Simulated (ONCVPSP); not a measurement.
# Pseudopotential generation for Pa: ONCV, PBE

Aim: build the potential from the settings below, then test how well it stands in for the atom: other configurations, scattering, ghost states and the plane-wave cutoff that it needs.

The numbers are computed with ONCVPSP 4.0.1.1 (patched build) (PBE, scalar-relativistic, spin-unpolarised reference atom).

**1. Settings**

The settings as typed:

* element: protactinium (Pa, Z = 91)
* type: optimised norm-conserving Vanderbilt (ONCV)
* frozen core: [Xe] 4f14
* valence charge: 23
* reference configuration: 5d10 5f2 6s2 6p6 6d1 7s0.5 (charge +1.5)
* partial waves: 6s+7s: rc 2.75 bohr, ncon 3, nbas 6, qcut 4.1 1/bohr, 2 projectors; 6p: rc 2.45 bohr, ncon 3, nbas 7, qcut 5.7 1/bohr, 1 projector; 5d+6d: rc 1.60 bohr, ncon 3, nbas 8, qcut 8.1 1/bohr, 2 projectors; 5f: rc 1.85 bohr, ncon 4, nbas 9, qcut 7.9 1/bohr, 2 projectors, debl 2.8 Ha
* local potential: polynomial inside 1.15 bohr (lpopt 4, dvloc0 3 Ha)
* core correction: Teter function, fcfact 5.5, rcfact 1.45

The nodes and maxima of the atom's own shells, from an earlier all-electron run, set the scale for the radii.

All-electron outer shells of the reference configuration (PBE, scalar-relativistic, ld1.x):

```csv
shell,level (eV),outermost node (bohr),outermost maximum (bohr)
5p,-206.20,0.41,0.71
5d,-102.39,0.43,0.82
6s,-54.98,0.80,1.39
6p,-31.68,0.91,1.65
7s,-11.81,1.78,3.33
5f,-11.56,0.45,1.11
6d,-10.82,1.10,2.37
7p,-7.58,2.22,4.32
```

**2. Generating the potential**

Pa.dat reads:

```
# ATOM AND REFERENCE CONFIGURATION
# atsym  z   nc   nv     iexc    psfile
  Pa 91.00   12    6        4      upf
#
#   n    l    f
    1    0    2.00
    2    0    2.00
    2    1    6.00
    3    0    2.00
    3    1    6.00
    3    2   10.00
    4    0    2.00
    4    1    6.00
    4    2   10.00
    4    3   14.00
    5    0    2.00
    5    1    6.00
    5    2   10.00
    5    3    2.00
    6    0    2.00
    6    1    6.00
    6    2    1.00
    7    0    0.50
#
# PSEUDOPOTENTIAL AND OPTIMIZATION
# lmax
    3
#
#   l,   rc,      ep,       ncon, nbas, qcut
    0    2.75    0.00    3    6    4.10
    1    2.45    0.00    3    7    5.70
    2    1.60    0.00    3    8    8.10
    3    1.85    0.00    4    9    7.90
#
# LOCAL POTENTIAL
# lloc, lpopt,  rc(5),   dvloc0
    4    4    1.15    3.00
#
# VANDERBILT-KLEINMAN-BYLANDER PROJECTORs
# l, nproj, debl
    0    2    1.80
    1    1    0.50
    2    2    2.10
    3    2    2.80
#
# MODEL CORE CHARGE
# icmod, fcfact, rcfact
    3    5.50    1.45
#
# LOG DERIVATIVE ANALYSIS
# epsh1, epsh2, depsh
   -5.00    5.00    0.04
#
# OUTPUT GRID
# rlmax, drl
    6.00    0.01
#
# TEST CONFIGURATIONS
# ncnf
    4
# nvcnf
#   n    l    f
    6
    5    2   10.00
    5    3    2.00
    6    0    2.00
    6    1    6.00
    6    2    1.00
    7    0    2.00
#
    6
    5    2   10.00
    5    3    2.00
    6    0    2.00
    6    1    6.00
    6    2    1.00
    7    0    1.00
#
    6
    5    2   10.00
    5    3    2.00
    6    0    2.00
    6    1    6.00
    6    2    1.00
    7    0    0.00
#
    7
    5    2   10.00
    5    3    2.00
    6    0    2.00
    6    1    6.00
    6    2    1.00
    7    0    1.00
    7    1    1.00
#
```

Run with:

```bash
$ oncvpsp.x < Pa.dat > Pa.out
```

Output in Pa.out (without the consistency checks and plot data):

```text
ONCVPSP  (Optimized Norm-Conservinng Vanderbilt PSeudopotential)
scalar-relativistic version 4.0.1.1, modified

#   n    l    f        energy (Ha)
    1    0    2.00    -4.1550286E+03
    2    0    2.00    -7.7389625E+02
    2    1    6.00    -6.4494959E+02
    3    0    2.00    -1.9488801E+02
    3    1    6.00    -1.5901061E+02
    3    2   10.00    -1.2746833E+02
    4    0    2.00    -4.9541090E+01
    4    1    6.00    -3.7822811E+01
    4    2   10.00    -2.5883044E+01
    4    3   14.00    -1.3162205E+01
    5    0    2.00    -1.1169259E+01
    5    1    6.00    -7.5776749E+00
    5    2   10.00    -3.7626668E+00
    5    3    2.00    -4.2502853E-01
    6    0    2.00    -2.0205653E+00
    6    1    6.00    -1.1642724E+00
    6    2    1.00    -3.9771890E-01
    7    0    0.50    -4.3393434E-01

Reference configufation results
  iterations    27
  all-electron total energy (Ha)   -2.72054780D+04

Begin loop to  construct optimized pseudo wave functions
and semi-local pseudopoentials for all angular momenta

Calculating optimized projector #   1

 for l=   0

    Fraction of norm inside rc  0.984613
    Optimizing pswf for qcut=   4.11 a_B^-1,  ecut=   8.43 Ha
    Residual kinetic energy error=  4.28D-06 Ha

    Energy error per electron        Cutoff
         Ha          eV             Ha
         0.01000     0.27211        2.20
         0.00100     0.02721        4.56
         0.00010     0.00272        6.49
         0.00001     0.00027        7.78

Calculating optimized projector #   2

 for l=   0

    Fraction of norm inside rc  0.187831
    Optimizing pswf for qcut=   4.11 a_B^-1,  ecut=   8.43 Ha
    Residual kinetic energy error=  2.07D-05 Ha

    Energy error per electron        Cutoff
         Ha          eV             Ha
         0.01000     0.27211        2.23
         0.00100     0.02721        5.52
         0.00010     0.00272        7.32
         0.00001     0.00027       11.19

Calculating optimized projector #   1

 for l=   1

    Fraction of norm inside rc  0.844334
    Optimizing pswf for qcut=   5.69 a_B^-1,  ecut=  16.20 Ha
    Residual kinetic energy error=  4.49D-07 Ha

    Energy error per electron        Cutoff
         Ha          eV             Ha
         0.01000     0.27211        6.38
         0.00100     0.02721       10.06
         0.00010     0.00272       12.33
         0.00001     0.00027       13.92

Calculating optimized projector #   1

 for l=   2

    Fraction of norm inside rc  0.972055
    Optimizing pswf for qcut=   8.11 a_B^-1,  ecut=  32.85 Ha
    Residual kinetic energy error=  1.38D-04 Ha

    Energy error per electron        Cutoff
         Ha          eV             Ha
         0.01000     0.27211       25.45
         0.00100     0.02721       29.47
         0.00010     0.00272       36.14
         0.00001     0.00027      129.34

Calculating optimized projector #   2

 for l=   2

    Fraction of norm inside rc  0.076278
    Optimizing pswf for qcut=   8.11 a_B^-1,  ecut=  32.85 Ha
    Residual kinetic energy error=  1.10D-04 Ha

    Energy error per electron        Cutoff
         Ha          eV             Ha
         0.01000     0.27211       23.16
         0.00100     0.02721       28.55
         0.00010     0.00272       33.80
         0.00001     0.00027       86.19

   Wellstate for l =  3  n =  7
     eigenvalue =   2.3750
     asymptotic potential =   2.8750
     half-point radius =  3.2914

Calculating optimized projector #   1

 for l=   3

    Fraction of norm inside rc  0.727609
    Optimizing pswf for qcut=   7.90 a_B^-1,  ecut=  31.22 Ha
    Residual kinetic energy error=  1.43D-04 Ha

    Energy error per electron        Cutoff
         Ha          eV             Ha
         0.01000     0.27211       24.02
         0.00100     0.02721       28.04
         0.00010     0.00272       35.49
         0.00001     0.00027       98.56

Calculating optimized projector #   2

 for l=   3

    Fraction of norm inside rc  0.130635
    Optimizing pswf for qcut=   7.90 a_B^-1,  ecut=  31.22 Ha
    Residual kinetic energy error=  9.46D-04 Ha

    Energy error per electron        Cutoff
         Ha          eV             Ha
         0.01000     0.27211       26.10
         0.00100     0.02721       31.20
         0.00010     0.00272       83.42
         0.00001     0.00027      124.94

Construct Vanderbilt / Kleinmman-Bylander projectors

B matrix Hermiticity error, ll=   0
   1   2    1.7020E-04

  Orthonormal projector coefficients  8.4817E+00  1.1312E+00

B matrix Hermiticity error, ll=   2
   1   2    6.2462E-04

  Orthonormal projector coefficients -2.4065E+00 -9.9970E-01

B matrix Hermiticity error, ll=   3
   1   2   -3.6769E-04

  Orthonormal projector coefficients -3.0009E+00 -1.3223E+00

Model core correction analysis
  based on d2Exc/dn_idn_j

d2excae - all-electron derivatives

   -2.543856D-02   -1.324633D-02   -8.843590D-03   -4.353606D-03
   -1.185387D-03   -1.095628D-03
   -1.324639D-02   -1.495849D-02   -1.636175D-02   -1.358267D-02
   -7.615688D-03   -4.753746D-03
   -8.843437D-03   -1.636148D-02   -2.337372D-02   -1.868393D-02
   -6.370768D-03   -2.324126D-03
   -4.353536D-03   -1.358236D-02   -1.868388D-02   -2.053945D-02
   -1.246074D-02   -5.139489D-03
   -1.185368D-03   -7.615250D-03   -6.370214D-03   -1.246002D-02
   -2.143506D-02   -2.135484D-02
   -1.095625D-03   -4.753995D-03   -2.323114D-03   -5.137297D-03
   -2.136579D-02   -3.201993D-02

d2excps - pseudofunction derivatives with no core correction

   -3.687341D-02   -1.611994D-02   -1.874702D-02   -6.883691D-03
   -1.963359D-03   -2.155133D-03
   -1.612007D-02   -1.805618D-02   -1.716833D-02   -1.586400D-02
   -7.779882D-03   -4.630894D-03
   -1.874714D-02   -1.716833D-02   -2.034414D-02   -1.590539D-02
   -6.302747D-03   -2.375603D-03
   -6.883690D-03   -1.586376D-02   -1.590515D-02   -2.041250D-02
   -1.244064D-02   -4.967177D-03
   -1.963383D-03   -7.779412D-03   -6.302190D-03   -1.243988D-02
   -2.157838D-02   -2.145313D-02
   -2.155173D-03   -4.631143D-03   -2.374015D-03   -4.964979D-03
   -2.146411D-02   -3.203525D-02

rms 2nd derivative error    3.357549E-03

rmatch, rhocmatch    0.7887   26.5919

Teter function model core charge with specified parameters

d2excps - pseudofunction derivatives with core correction

   -2.356705D-02   -1.257571D-02   -1.291446D-02   -5.888733D-03
   -1.199172D-03   -1.337436D-03
   -1.257571D-02   -1.632805D-02   -1.546444D-02   -1.526634D-02
   -7.689439D-03   -4.429038D-03
   -1.291446D-02   -1.546443D-02   -1.605698D-02   -1.526449D-02
   -5.932737D-03   -1.773276D-03
   -5.888693D-03   -1.526609D-02   -1.526426D-02   -2.014363D-02
   -1.241005D-02   -4.898349D-03
   -1.199151D-03   -7.688971D-03   -5.932160D-03   -1.240927D-02
   -2.150820D-02   -2.139651D-02
   -1.337433D-03   -4.429280D-03   -1.772253D-03   -4.896152D-03
   -2.140748D-02   -3.194598D-02

rms 2nd derivative error    1.899993E-03

Pseudoatom total energy -196.274168

Diagnostic tests using Vanderbilt-Kleinman-Bylander pseudopotentials
  1 or more projectors used as specified by nproj input data

   l    rcore       rmatch      e in        delta e   norm test  slope test

   0   2.7535839   2.8371887  -2.0205653   0.0000028   1.0000791   1.0000686
   0   2.7535839   2.8371887  -0.4339343   0.0000062   1.0000314   0.9999547

   1   2.4577442   2.5323666  -1.1642724   0.0000017   0.9999972   1.0000063

   2   1.6072375   1.6560367  -3.7626668  -0.0000739   1.0002766   1.0002666
   2   1.6072375   1.6560367  -0.3977189   0.0000089   1.0000410   1.0000926

   3   1.8553745   1.9117077  -0.4250285   0.0000014   1.0001231   1.0001114
   3   1.8553745   1.9117077   2.3749715   0.0000829   1.0002801   1.0002801

 Testing for bound ghosts
   n   l    E NL Schr. Eq   E Basis Diag.   E Cutoff

   1   0       -2.020563       -2.020277     17.15
       0                       -1.417871     17.15  WARNING - GHOST(-)
   2   0       -0.433928       -0.431816     17.15

   2   1       -1.164271       -1.164208     25.77

   3   2       -3.762741       -3.762669    134.58
   4   2       -0.397710       -0.348273    134.58

   4   3       -0.425027       -0.423639    143.39

 Testing for highly-localized positive-energy ghosts
       l    <radius>/rc     E Basis Diag.   E Cutoff

       1        0.319001       -0.650860     25.77  WARNING - GHOST(+)

Test configuration 0

   n   l     f        eae           eps        diff
   1   0  2.0000-4155.02859328
   2   0  2.0000 -773.89624753
   2   1  6.0000 -644.94959102
   3   0  2.0000 -194.88801430
   3   1  6.0000 -159.01060508
   3   2 10.0000 -127.46833219
   4   0  2.0000  -49.54109039
   4   1  6.0000  -37.82281132
   4   2 10.0000  -25.88304450
   4   3 14.0000  -13.16220453
   5   0  2.0000  -11.16925871
   5   1  6.0000   -7.57767494
   5   2 10.0000   -3.76266677   -3.76274071   -7.39D-05
   5   3  2.0000   -0.42502853   -0.42502714    1.40D-06
   6   0  2.0000   -2.02056533   -2.02056251    2.82D-06
   6   1  6.0000   -1.16427236   -1.16427062    1.73D-06
   6   2  1.0000   -0.39771890   -0.39770995    8.94D-06
   7   0  0.5000   -0.43393434   -0.43392817    6.17D-06

    Total energies and differences
      AE_ref= -2.72054780D+04  AE_tst= -2.72054780D+04  dif=  0.00D+00
      PS_ref= -1.96274168D+02  PS_tst= -1.96274168D+02  dif= -4.66D-12
      PSP excitation error=  4.66D-12

Test configuration 1

   n   l     f        eae           eps        diff
   1   0  2.0000-4154.68530992
   2   0  2.0000 -773.55449101
   2   1  6.0000 -644.60780147
   3   0  2.0000 -194.54688727
   3   1  6.0000 -158.66947650
   3   2 10.0000 -127.12722405
   4   0  2.0000  -49.19985823
   4   1  6.0000  -37.48158467
   4   2 10.0000  -25.54185322
   4   3 14.0000  -12.82108057
   5   0  2.0000  -10.82828321
   5   1  6.0000   -7.23668636
   5   2 10.0000   -3.42168886   -3.41963619    2.05D-03
   5   3  2.0000   -0.08632579   -0.08603204    2.94D-04
   6   0  2.0000   -1.67849623   -1.67776031    7.36D-04
   6   1  6.0000   -0.82314797   -0.82341387   -2.66D-04
   6   2  1.0000   -0.08694001   -0.08704709   -1.07D-04
   7   0  2.0000   -0.15294154   -0.15287567    6.59D-05

    Total energies and differences
      AE_ref= -2.72054780D+04  AE_tst= -2.72059121D+04  dif= -4.34D-01
      PS_ref= -1.96274168D+02  PS_tst= -1.96708452D+02  dif= -4.34D-01
      PSP excitation error=  1.50D-04

Test configuration 2

   n   l     f        eae           eps        diff
   1   0  2.0000-4154.90484182
   2   0  2.0000 -773.77307623
   2   1  6.0000 -644.82640850
   3   0  2.0000 -194.76509858
   3   1  6.0000 -158.88768961
   3   2 10.0000 -127.34542134
   4   0  2.0000  -49.41815197
   4   1  6.0000  -37.69987797
   4   2 10.0000  -25.76012630
   4   3 14.0000  -13.03931303
   5   0  2.0000  -11.04646966
   5   1  6.0000   -7.45489924
   5   2 10.0000   -3.63992666   -3.63926298    6.64D-04
   5   3  2.0000   -0.30351934   -0.30344717    7.22D-05
   6   0  2.0000   -1.89764800   -1.89738065    2.67D-04
   6   1  6.0000   -1.04214808   -1.04227013   -1.22D-04
   6   2  1.0000   -0.28714305   -0.28717575   -3.27D-05
   7   0  1.0000   -0.33524932   -0.33520246    4.69D-05

    Total energies and differences
      AE_ref= -2.72054780D+04  AE_tst= -2.72056700D+04  dif= -1.92D-01
      PS_ref= -1.96274168D+02  PS_tst= -1.96466251D+02  dif= -1.92D-01
      PSP excitation error=  7.81D-05

Test configuration 3

   n   l     f        eae           eps        diff
   1   0  2.0000-4155.16060262
   2   0  2.0000 -774.02761036
   2   1  6.0000 -645.08096444
   3   0  2.0000 -195.01908054
   3   1  6.0000 -159.14167013
   3   2 10.0000 -127.59939485
   4   0  2.0000  -49.67216155
   4   1  6.0000  -37.95387320
   4   2 10.0000  -26.01408743
   4   3 14.0000  -13.29321723
   5   0  2.0000  -11.30010344
   5   1  6.0000   -7.70848227
   5   2 10.0000   -3.89339336   -3.89414510   -7.52D-04
   5   3  2.0000   -0.55399868   -0.55400122   -2.54D-06
   6   0  2.0000   -2.15114601   -2.15139194   -2.46D-04
   6   1  6.0000   -1.29344653   -1.29326702    1.80D-04
   6   2  1.0000   -0.51443198   -0.51436966    6.23D-05

    Total energies and differences
      AE_ref= -2.72054780D+04  AE_tst= -2.72052355D+04  dif=  2.43D-01
      PS_ref= -1.96274168D+02  PS_tst= -1.96031495D+02  dif=  2.43D-01
      PSP excitation error= -1.18D-04

Test configuration 4

psatom: WARNING lschvkbb convergence error n,l,iter=   3   1   2
ea(ii),et,emin,emax -1.944705E-01 -2.139175E-01 -2.139175E-01 -2.139175E-01
run_config: WARNING for fully non-local PS atom, stg. 2
 WARNING no output for configuration 5
```

Run time: 6.1 s. Hardware: 1 thread of Neoverse-V2, shared host.

All-electron and pseudo partial waves u(r) = r·R(r), from the program's wave files:

```
r (bohr)    5d AE   5d PS
   0.138   0.1937  0.0203
   0.275  -0.6754  0.1437
   0.413  -0.1366  0.4056
   0.550   0.6570  0.7438
   0.688   1.1150  1.0481
   0.825   1.2256  1.2103
   0.963   1.1319  1.1946
   1.100   0.9542  1.0391
   1.238   0.7608  0.8192
   1.375   0.5869  0.6083
   1.513   0.4413  0.4431
   1.650   0.3271  0.3270
   1.788   0.2388  0.2387
   1.925   0.1732  0.1731
   2.062   0.1247  0.1246
   2.200   0.0890  0.0890
   2.338   0.0633  0.0632
   2.475   0.0449  0.0449
   2.613   0.0317  0.0317
   2.750   0.0224  0.0224
   2.888   0.0157  0.0157
   3.025   0.0111  0.0111
   3.162   0.0078  0.0078
   3.300   0.0054  0.0054
   3.438   0.0038  0.0038
   3.575   0.0027  0.0027
```

Densities times 4π (e/bohr³); a dash where the program caps the true core:

```
r (bohr)  pseudo valence  true core  model core
   0.138           2.482          –       139.7
   0.413           12.18          –       96.33
   0.688           26.76      48.18       44.55
   0.963            19.7      8.679       12.84
   1.238           8.267      1.169       1.936
   1.513            3.79     0.1363      0.0841
   1.788           2.153    0.01504     0.00142
   2.062           1.217   0.001635    0.001395
   2.338          0.6554  0.0001735   2.709e-05
   2.613          0.3513  1.855e-05   9.606e-05
   2.888          0.1935   2.01e-06    8.77e-07
   3.162          0.1115      2e-07   1.247e-05
   3.438         0.06695          0           0
```

**3. Transferability, from the output's test configurations**

1 test gave no usable energy difference (5d10 5f2 6s2 6p6 6d1 7s1 7p1).

The tests as a table, with energies relative to 5d10 5f2 6s2 6p6 6d1 7s0.5.

| valence configuration | charge | ΔE all-electron (eV) | error AE − PS (meV) |
| --- | --- | --- | --- |
| 5d10 5f2 6s2 6p6 6d1 7s2 | 0 | -11.813 | +4.1 |
| 5d10 5f2 6s2 6p6 6d1 7s1 | +1 | -5.225 | +2.1 |
| 5d10 5f2 6s2 6p6 6d1 7s0 | +2 | 6.600 | -3.2 |

**4. Scattering by logarithmic derivatives**

Taken from the files of the generation run. The phase is arctan(r·R′/R) of the radial function R, unwrapped, with energies in Ha. A pole is an energy at which the radial function vanishes at the test radius. The pseudo phase is shifted by a multiple of π to meet the all-electron one at the reference energy. Levels narrower than the energy grid can be missing from the poles. The last column is the largest difference on the grid between −0.5 and +0.5 Ha.

| channel | radius (bohr) | reference (Ha) | poles AE | poles PS | window around the reference with phases within 0.05 rad (Ha) | largest difference near zero (rad) |
| --- | --- | --- | --- | --- | --- | --- |
| s | 2.79 | -0.43 | -1.95, 1.52 | -1.95, -1.40, 1.49 | -1.4 to 2.6 | 0.001 |
| p | 2.49 | -1.16 | -0.70, 3.96 | -0.80, -0.49, 4.06 | below -0.8 | 3.090 |
| d | 1.63 | -0.40 | -3.48 | -3.48 | the whole range | 0.000 |
| f | 1.88 | -0.43 | 0.23 | 0.23 | the whole range | 0.000 |

Phases (rad) along the scan:

```
E (Ha)    p AE    p PS    f AE    f PS
 -4.96   1.401   1.401   1.358   1.358
 -4.48   1.387   1.386   1.342   1.342
 -4.00   1.368   1.367   1.323   1.323
 -3.52   1.342   1.341   1.299   1.299
 -3.04   1.302   1.301   1.266   1.266
 -2.56   1.234   1.231   1.219   1.219
 -2.08   1.071   1.062   1.142   1.142
 -1.60   0.211   0.174   0.990   0.990
 -1.12  -1.320  -1.320   0.545   0.545
 -0.64  -1.593  -4.390  -0.755  -0.755
 -0.16  -1.730  -4.820  -1.388  -1.388
  0.32  -1.891  -4.951  -1.603  -1.603
  0.80  -2.294  -5.189  -1.742  -1.742
  1.28  -3.659  -6.093  -1.892  -1.892
  1.76  -4.329  -7.303  -2.144  -2.144
  2.24  -4.514  -7.602  -2.767  -2.767
  2.72  -4.600  -7.716  -3.767  -3.767
  3.20  -4.653  -7.779  -4.235  -4.234
  3.68  -4.692  -7.824  -4.423  -4.422
  4.16  -4.726  -7.862  -4.523  -4.521
  4.64  -4.759  -7.899  -4.585  -4.583
```

**5. Plane-wave cutoff and ghosts**

Read off the output, the cutoffs (Ha) at which the residual kinetic energy of the hardest occupied pseudo-wave falls to 1 and 0.1 mHa per electron: 29 Ha and 36 Ha.

The program's own ghost test: GHOST(-) flagged for s at -38.6 eV; GHOST(+) flagged for p at -17.7 eV.

Cutoff (Ha) at which the first wave of each channel reaches a given error (Ha per electron):

```
  error    s     p      d     f
1.0e-02  2.2   6.4   25.4  24.0
3.2e-03  2.7   8.5   27.6  26.0
1.0e-03  4.6  10.1   29.5  28.0
3.2e-04  5.6  11.2   31.3  30.1
1.0e-04  6.5  12.3   36.1  35.5
3.2e-05  7.1  13.2   92.1  72.4
1.0e-05  7.8  13.9  129.3  98.6
```

**6. Results**

| quantity | value |
| --- | --- |
| cutoffs for 1 and 0.1 mHa per electron, occupied waves | 29 Ha and 36 Ha |
| bound ghosts | s at -38.58 eV |
| GHOST(+) flags | p at -18 eV |
| largest test error (AE − PS) | +4.1 meV, for 5d10 5f2 6s2 6p6 6d1 7s2 (1 test unsolved) |
| largest phase difference near zero energy, channels read | 3.090 rad |
| rms error of d²Exc/dn², without and with the model core | 3.36 and 1.90 mHa |

In words: It has a bound ghost (s), a state that the atom doesn't have, and that rules the file out. The worst unpolarised test, 5d10 5f2 6s2 6p6 6d1 7s2, is off by 4.1 meV on 11.8 eV; by total energies transferability rates as very good where solved. Atomic tests can pass in spite of a ghost, since they solve only for the levels asked. Of the tests 1 gave no usable energy difference, which is a warning in itself. By its cutoff, 29 Ha for the looser tolerance, it is of middling hardness. Near zero energy the largest phase difference among the channels read is 3.09 rad, in the p channel (at the energies tabulated). A step near π is an extra or missing state, not a misfit of shape. The pseudo curves have poles with no partner nearby in the atom's: s at -1.40 Ha, p at -0.49 Ha. The program also flags highly localised states, GHOST(+) (p). These are tests on the free atom; a crystal test is still owed.
